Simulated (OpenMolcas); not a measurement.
**[MoH2Cl4O2]− ([MoO(H2O)Cl4]-): an attempt with OpenMolcas**

Wanted: the vertical excitations of [MoH2Cl4O2]− ([MoO(H2O)Cl4]-).

Program for the calculation: OpenMolcas 26.06.

## Step 1: Starting point

[MoH2Cl4O2]− has 9 atoms, charge -1, and is taken as a doublet. As SMILES, `[O]=[Mo-](<-[OH2])([Cl])([Cl])([Cl])[Cl]`. The shape comes from GFN2-xTB, which is rough for such elements, and wasn't checked as a minimum. This is one conformer, not always the lowest.

Bond lengths: Mo1–O2 1.636 Å, Mo1–O3 2.627 Å, Mo1–Cl6 2.421 Å, Mo1–Cl7 2.349 Å, Mo1–Cl8 2.349 Å, Mo1–Cl9 2.422 Å, O3–H4 0.972 Å, O3–H5 0.972 Å. Some angles: O2–Mo1–O3 172.7°, O2–Mo1–Cl6 102.9°, O2–Mo1–Cl7 106.1°, O2–Mo1–Cl8 106.0°, O2–Mo1–Cl9 102.7°, O3–Mo1–Cl6 71.9°, O3–Mo1–Cl7 79.2°, O3–Mo1–Cl8 79.1°, O3–Mo1–Cl9 72.1°, Cl6–Mo1–Cl7 151.0°.

## Step 2: The run

Contents of step9.inp:

```
* Cl4H2MoO2 CASPT2

&gateway
  coord
  9
  angstrom
  Mo      -0.129420       0.077790       0.986090
  O       -0.021510      -0.097260       2.609040
  O       -0.058380       0.129540      -1.639690
  H       -0.181750      -0.823690      -1.782910
  H        0.892660       0.304370      -1.735300
  Cl       2.189900       0.172310       0.297600
  Cl      -2.423440       0.057070       0.481290
  Cl      -0.177320       2.392030       0.585950
  Cl      -0.090740      -2.212170       0.197940
  basis
  ANO-R1
  group
  NoSym
  ricd

&seward

&rasscf
  fileorb
  $CurrDir/step2.RasOrb
  spin
  2
  nactel
  1 0 0
  inactive
  64
  ras2
  155
  ciroot
  5 5 1
  orblisting
  Nothing

&caspt2
  multistate
  all
```

Launch:

```bash
$ export MOLCAS_MEM=1860
$ pymolcas step9.inp > step9.log
```

The log of the run:

```text
--- Start Module: gateway ---

                                              &GATEWAY

                       available to each process: 1.9 GB of memory, 1 thread

++    Symmetry information:
      ---------------------

                    Character Table for C1

                             E
                    a        1  x, y, xy, Rz, z, xz, Ry, yz, Rx, I
--

++    Basis set information:
      ----------------------

      Basis set label: MO.ANO-R...6S4P3D1F.

      Electronic valence basis set:
      ------------------
      Associated Effective Charge  42.000000 au
      Associated Actual Charge     42.000000 au
      Nuclear Model: Finite nucleus - Gaussian distribution
        Gaussian exponent, Xi/bohr**(-2):  2.14585E+08

      Shell  nPrim  nBasis  Cartesian Spherical Contaminant
         s      23       6        X
         p      16       4        X
         d      12       3                 X
         f       6       1                 X

      Basis set label: O.ANO-R...3S2P1D.

      Electronic valence basis set:
      ------------------
      Associated Effective Charge   8.000000 au
      Associated Actual Charge      8.000000 au
      Nuclear Model: Finite nucleus - Gaussian distribution
        Gaussian exponent, Xi/bohr**(-2):  5.86314E+08

[... 107 lines left out ...]
                  Relativistic X2C integrals
                  Orbital angular momentum around ( -0.2140   0.1524   1.1344 )
                  Velocity quadrupole around ( -0.2140   0.1524   1.1344 )
                  Atomic mean-field integrals
                  RI decomposed two-electron repulsion integrals stored Cholesky style
                   - acCD auxiliary basis
                   - CD Threshold:   1.00E-04

                   Integrals are discarded if absolute value <: 1.00E-14
                   Integral cutoff threshold is set to       <: 1.00E-16

            Nuclear Potential Energy           1303.95111459 au

      Basis set specifications :
      Symmetry species         a
      Basis functions          150

--- Stop Module: seward /rc=_RC_ALL_IS_WELL_ ---
--- Module seward spent 13 seconds ---

--- Start Module: rasscf ---

                                              &RASSCF

                       available to each process: 1.9 GB of memory, 1 thread

 *************** ERROR ***************
 ###############################################################################
 ###    ERROR: Too many active orbitals.                                     ###
 ###############################################################################
 Too many active orbitals NAC=     155
 Limit is MXACT=     100
 *************************************
--- Stop Module: rasscf /rc=_RC_INPUT_ERROR_ ---

.####################.
.# User input error #.
.####################.

    Timing: Wall=18.18 User=17.20 System=0.94
```

It took 19 s on 1 thread of Arm Neoverse V2, shared host; peak memory 0.28 GiB.

## Step 3: What went wrong

The job stopped with an error part of the way.

The telling line is `Too many active orbitals NAC=     155`. The cause is that the active space is larger than the program allows.
